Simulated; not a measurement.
# CsI: response to a displaced atom, part 2 of 2

Aim: deform CsI (atom 2 (I) moved by (0.046, 0.046, 0.046) Å) and compute stress, forces and field gradients with LAPW, PAW and all-electron datasets made for the crystal.

DFT PBE; a cell built from a prototype (rocksalt type), not taken from measurement. «Crystal datasets» are all-electron PAW datasets made for this crystal. Earlier steps stand in the parts before.

### 5 Datasets made for this crystal

The input, input.yaml:

```yaml
crystal:
  lattice:
    - [0.0, 3.9271011332, 3.9271011332]
    - [3.9271011332, 0.0, 3.9271011332]
    - [3.9271011332, 3.9271011332, 0.0]
  atoms:
    - { symbol: Cs, position: [0.0, 0.0, 0.0] }
    - { symbol: I, position: [0.5058806736, 0.5058806736, 0.5058806736] }
kpoints:
  mp_grid: { grid: [9, 9, 9] }
scf:
  occupations: { method: fermi_dirac, width: 0.05 }
hamiltonian:
  xc: pbe
  pseudopotentials: { kind: all_electron, datasets: crystal }
output:
  forces: true
  stress: true
  eigenvalues: true
  efg: { contact_densities: true }
```

Run with:

```bash
$ dft run input.yaml --threads 1 --pin off --max-ram 2048MiB --backend cpu --events-out ev --progress --plain --runs-dir out
```

The log of the run:

```text
hamiltonian.pseudopotentials.datasets: crystal makes datasets for this crystal and solves the spheres of its atoms anew in each pass: cutoff 160.0 eV, the density's 640.0 eV; for an error of 0.50 meV an atom under PBE, 1.0 meV for the cell; an energy difference from a run of another recipe may be off by several times the error for the cell, under r2SCAN by more, where some 0.1 meV an atom stays at smaller errors; I in spheres of 1.376 Å, 7 of its electrons in bands, 10 on its site; Cs in spheres of 1.376 Å, 9 of its electrons in bands; only band paths and densities of states list, in semicore columns, the levels of the semicore shells that are solved separately: 4d of I
I, Cs: output.efg is read without spin–orbit coupling, which moves field gradients at and beside such atoms by some per cent and up to a factor of two; PAW files take it under magnetization.noncollinear and magnetization.spin_orbit
Engine: dft
Pseudopotentials: kind: all_electron
Pseudopotential: Cs, paw, valence charge 9, recommended cutoff 160 eV (normal), Koelling and Harmon's equation, gaussian nucleus
Pseudopotential: I, paw, valence charge 17, recommended cutoff 160 eV (normal), Koelling and Harmon's equation, gaussian nucleus
Functional definition: PBE
  parameter kappa = 0.804
  parameter beta = 0.06672455060314922
  exchange = pbe_x(kappa = kappa, mu = beta*pi^2/3)
  correlation = pbe_c(beta = beta)
Crystal: 2 atoms, lattice volume = 121.128 Å³
Basis set: ecut = 160 eV, 537 PW (Γ), exchange–correlation on 48×48×48 points (8 copies of the dense FFT grid, shifted against one another)
Bands: 12, of which v1, the nominal top of the filled ones, is band 8 counted from 1 (7 counted from 0)
Symmetry: 6 space group operations
Space group: R3m (ITA 160), of the structure as read, at distance tolerance 4.9e-5 Å
k-points: 85 of 729 (time reversal used)
Non-local potential: Cs, projectors of the file, l = 0: 2, l = 1: 2, l = 2: 2
Non-local potential: I, projectors of the file, l = 0: 1, l = 1: 1
PAW form: soft (Blöchl's): semilocal exchange-correlation on the pseudo side does not see the compensation charge
PAW one-centre angular grid: Cs, 110 points (default); XC on its mesh's 1853 points in the sphere
PAW one-centre angular grid: I, 110 points (default); XC on its mesh's 1859 points in the sphere
Initial density: superposition of atomic densities (neutral atoms: chi_scale 0, normalization atom)
Initial wavefunctions: pseudopotential atomic-orbital guess
Functional: x = pbe(κ = 0.804, μ = 0.2195149727645171), c = pbe(β = 0.06672455060314922)
iter 1 solved again at ethr=4.29e-3 eV; its pass at ethr=1.00e-1 eV (dr2=6.86e-1 eV) is discarded
SCF iter   1: F=—  HF=-405530.755077 eV  |F-HF|=—  |Δ(HF+E_count)|=         —  Δρ=1.25e-2  dr2=6.56e-1  ethr=4.29e-3  ⟨swp⟩=5.4  Hψ=6719  notcnv=0
preconditioner: auto → none  [insulator: Δε(μ)=4.292 eV  Ē_g=10.797 eV  σ=0.050 eV  W_gap=1.00  n_scr=14 (ndim 8)  ℏωp=12.6 eV  f_vac=0.000  D(μ)=0.00/eV (n_scr^D=0)  ε∞_Penn≈2.4]
iter 2 solved again at ethr=2.13e-4 eV; its pass at ethr=4.10e-3 eV (dr2=3.40e-2 eV) is discarded
SCF iter   2: F=—  HF=-405530.559297 eV  |F-HF|=—  |Δ(HF+E_count)|=   1.96e-1  Δρ=4.84e-3  dr2=3.44e-2  ethr=2.13e-4  ⟨swp⟩=2.9  Hψ=5446  notcnv=0  defer=45
SCF iter   3: F=—  HF=-405530.570105 eV  |F-HF|=—  |Δ(HF+E_count)|=   1.08e-2  Δρ=2.21e-3  dr2=7.89e-3  ethr=2.13e-4  ⟨swp⟩=3.6  Hψ=2298  notcnv=0  defer=34
SCF iter   4: F=—  HF=-405530.578060 eV  |F-HF|=—  |Δ(HF+E_count)|=   7.96e-3  Δρ=1.88e-4  dr2=6.83e-5  ethr=4.93e-5  ⟨swp⟩=3.8  Hψ=2583  notcnv=0  defer=24
SCF iter   5: F=—  HF=-405530.578116 eV  |F-HF|=—  |Δ(HF+E_count)|=   5.61e-5  Δρ=7.23e-5  dr2=5.76e-6  ethr=4.27e-7  ⟨swp⟩=3.6  Hψ=2796  notcnv=0  defer=14
SCF iter   6: F=—  HF=-405530.578128 eV  |F-HF|=—  |Δ(HF+E_count)|=   1.12e-5  Δρ=4.29e-5  dr2=3.93e-6  ethr=3.60e-8  ⟨swp⟩=3.1  Hψ=2356  notcnv=0  defer=8
SCF iter   7: F=-405530.578126 eV  HF=-405530.578126 eV  |F-HF|=6.40e-10  |Δ(HF+E_count)|=   1.51e-6  Δρ=3.61e-6  dr2=2.38e-8  ethr=2.46e-8  ⟨swp⟩=3.1  Hψ=2244  notcnv=0  defer=5
SCF 1 converged in 7 iterations: F = -405530.578126 eV  dr2 = 2.38e-8
  Residual-converged pass: ⟨swp⟩=4.1  Hψ=2757  notcnv=0  max |occ|·‖R‖ = 5.3e-6 eV (tolerance 5.3e-6 eV)  dr2=2.67e-8  dr2_onsite=2.92e-8  max |Δocc| = 3.4e-21
SCF converged after 7 iterations
Free energy (F): -405530.578126 eV
Harris-Foulkes:  -405530.578126 eV  (|F-HF|=6.40e-10)
Internal energy: -405530.578126 eV  (E = F + TS)
E sigma→0 (E₀):  -405530.578126 eV
Past the cutoff: the bands carry plane waves up to 1.75 times it, of which those up to 1.5 times it add -0.000357 eV an atom, each by itself; the spheres take 0.000207 eV an atom off the energy for waves past 1.75 times it
By the cutoff:   a pressure is off by up to 0.005 GPa (1.2 times the spheres' own share and the shells' term, over an atom's volume, and 0.004 GPa: a bound that held against runs at twice the plane waves)
Past the cutoffs: a stress includes 0.0016 GPa for waves and charges beyond them, in addition to the slope of what the spheres take
In the spheres:  the bands' charges fall short by 3.1e-6 e at most (sound up to 1e-3), those of shells solved beside the bands by 1.2e-7 e (sound up to 5e-4)
Fermi energy:    5.276698 eV
--- Per-component energies (eV) ---
  The terms above E_closure are by the made datasets' own strengths, without shells solved beside the bands.
--- Forces (eV/Å), atoms counted from 1 ---
  atom   1  Cs     0.03215698     0.03215698     0.03215698
  atom   2  I     -0.03214876    -0.03214876    -0.03214876
  max |Σ_I F_I| component: 8.22e-6 eV/Å
--- Stress (GPa, compression-positive) ---
        0.018904      -0.003426      -0.003426
       -0.003426       0.018904      -0.003426
       -0.003426      -0.003426       0.018904
  P = ⅓ Tr σ = 0.0189 GPa (0.189 kbar)
  It holds what live shells' own plane waves past their cutoff add
--- PAW observables at the nuclei: V_zz in 10²¹ V/m², potentials from the cell's mean, atoms counted from 1 ---
  atom   1  Cs V_zz =    +0.048033   η = 0.0000   by run symmetry: allowed
            electrostatic potential = -9371.022253 V   contact ρ = 1900307.568031 e/Å³
  atom   2  I  V_zz =    +0.004273   η = 0.0000   by run symmetry: allowed
            electrostatic potential = -8884.902552 V   contact ρ = 1603725.133461 e/Å³
--- Band table (eV; the first three rows and the last of 85) ---
  k-point 0: bands = ["-16.7438", "-6.9399", "-3.5417", "-3.5417", "-3.5411", "3.2318", "3.2318", "3.2319", "7.1037", "8.9112"]
  k-point 1: bands = ["-16.7430", "-6.9441", "-3.5430", "-3.5422", "-3.5359", "3.1220", "3.1928", "3.1937", "7.3448", "8.8816"]
  k-point 2: bands = ["-16.7410", "-6.9546", "-3.5440", "-3.5433", "-3.5250", "2.8803", "3.0983", "3.0994", "7.9503", "8.9009"]
  k-point 84: bands = ["-16.7368", "-6.9679", "-3.5646", "-3.5488", "-3.5158", "2.5464", "2.9320", "2.9448", "9.0451", "9.4596"]
```

Wall time 15 s (1 thread of Arm Neoverse V2, shared host).

Read from it: pressure 0.02 GPa; gap on the k mesh 3.87 eV (an odd mesh misses the zone boundary); largest force 0.056 eV/Å; Vzz Cs1 0.05 (η = 0.00), I2 0.00 (η = 0.00) (10²¹ V/m²).

### 6 Side by side

Stress (GPa, compression positive):

| method | xx | yy | zz | yz | xz | xy |
| --- | --- | --- | --- | --- | --- | --- |
| LAPW | 0.02 | 0.02 | 0.02 | 0.00 | 0.00 | 0.00 |
| PAW | 0.02 | 0.02 | 0.02 | 0.00 | 0.00 | 0.00 |
| crystal datasets | 0.02 | 0.02 | 0.02 | 0.00 | 0.00 | 0.00 |

Forces (eV/Å):

| atom | LAPW x | LAPW y | LAPW z | PAW x | PAW y | PAW z | crystal datasets x | crystal datasets y | crystal datasets z |
| --- | --- | --- | --- | --- | --- | --- | --- | --- | --- |
| Cs1 | 0.032 | 0.032 | 0.032 | 0.032 | 0.032 | 0.032 | 0.032 | 0.032 | 0.032 |
| I2 | -0.032 | -0.032 | -0.032 | -0.032 | -0.032 | -0.032 | -0.032 | -0.032 | -0.032 |

| method | pressure (GPa) | gap on the k mesh (eV) | largest force (eV/Å) | Vzz Cs1 (10²¹ V/m²) | Vzz I2 (10²¹ V/m²) | SCF cycles, all passes | time |
| --- | --- | --- | --- | --- | --- | --- | --- |
| LAPW | 0.02 | 3.87 | 0.056 | – | – | 8 | 31 s |
| PAW | 0.02 | 3.87 | 0.056 | 0.05 | 0.00 | 6 | 14 s |
| crystal datasets | 0.02 | 3.87 | 0.056 | 0.05 | 0.00 | 7 | 15 s |

### 7 What came out

This closing draws on all 2 parts.

| quantity | value |
| --- | --- |
| pressure | LAPW 0.02, PAW 0.02, crystal datasets 0.02 GPa |
| largest shear or deviatoric stress (LAPW) | 0.00 GPa |
| force on I2 along the move | -0.056 eV/Å |

What this shows: The force on I2 points against the move, a stiffness of 0.70 eV/Å² with all periodic images moving together. No run of the undeformed cell stands beside it, so the pressure holds what the given cell had before the change. PAW: stress within 0.01 GPa of LAPW, forces within 1 meV/Å. Crystal datasets: stress within 0.01 GPa of LAPW, forces within 1 meV/Å. Spin-orbit coupling is left out, though the cell holds Cs; in elements this heavy it can shift bands and gaps by tenths of an eV.

These are semilocal Kohn-Sham gaps, which aren't the measured quantity. Such gaps usually fall short of the measured ones; spin-orbit coupling, left out here, narrows gaps with I, so the two errors partly cancel.
